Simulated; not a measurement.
# Al3Hg: the cost of one run

Program: an electronic-structure code. Level of theory: DFT PBEsol, scalar-relativistic, plane waves, PAW. These are calculated values, not measurements.

## Step 1: The starting structure

The structure is cubic, space group Pm-3m (No. 221). Conventional cell: a = 4.850 Å, b = 4.850 Å, c = 4.850 Å, α = 90.00°, β = 90.00°, γ = 90.00°. Tl (site symmetry 4/mmm) is surrounded by 8 Tl at 3.43 Å and 4 Hg at 3.43 Å. Hg (site symmetry m-3m) has 12 Tl at 3.43 Å as nearest neighbours.

Structure file:

```cif
data_structure
_symmetry_space_group_name_H-M 'P 1'
_symmetry_Int_Tables_number 1
_cell_length_a 4.8503
_cell_length_b 4.8503
_cell_length_c 4.8503
_cell_angle_alpha 90.000
_cell_angle_beta 90.000
_cell_angle_gamma 90.000
_cell_volume 114.10
loop_
_atom_site_label
_atom_site_type_symbol
_atom_site_fract_x
_atom_site_fract_y
_atom_site_fract_z
_atom_site_occupancy
Tl1 Tl 0.00000 0.50000 0.50000 1
Tl2 Tl 0.50000 0.00000 0.50000 1
Tl3 Tl 0.50000 0.50000 0.00000 1
Hg1 Hg 0.00000 0.00000 0.00000 1
```

The structure comes from the Materials Project (structure only).

## Step 2: Substitution of an element, cell strained: Tl → Al, first probe

Against the listed cell: Al takes all sites of Tl, and lengths are scaled by 0.924 as a first guess of the size; strain xx, yy, zz, yz, xz, xy = +0.2, +0.2, +0.2, +0.0, +0.0, +0.0 %.

Contents of input.yaml:

```yaml
crystal:
  lattice:
    - [4.4909392568, 0.0, 0.0]
    - [0.0, 4.4909392568, 0.0]
    - [0.0, 0.0, 4.4909392568]
  atoms:
    - { symbol: Al, position: [0.0, 0.5, 0.5] }
    - { symbol: Al, position: [0.5, 0.0, 0.5] }
    - { symbol: Al, position: [0.5, 0.5, 0.0] }
    - { symbol: Hg, position: [0.0, 0.0, 0.0] }
basis:
  ecutwfc: 420
kpoints:
  mp_grid: { grid: [4, 4, 4] }
hamiltonian:
  xc: pbesol
scf:
  occupations: { method: gaussian, width: 0.1 }
output:
  forces: true
  stress: true
  eigenvalues: true
```

Command:

```bash
$ dft run input.yaml --threads 1 --pin off --max-ram 1331MiB --backend cpu --events-out ev --progress --plain --runs-dir out
```

What time and memory should one allow on 1 thread of an Arm CPU, shared host?

About 1.4 s, with a peak of 0.3 GiB.
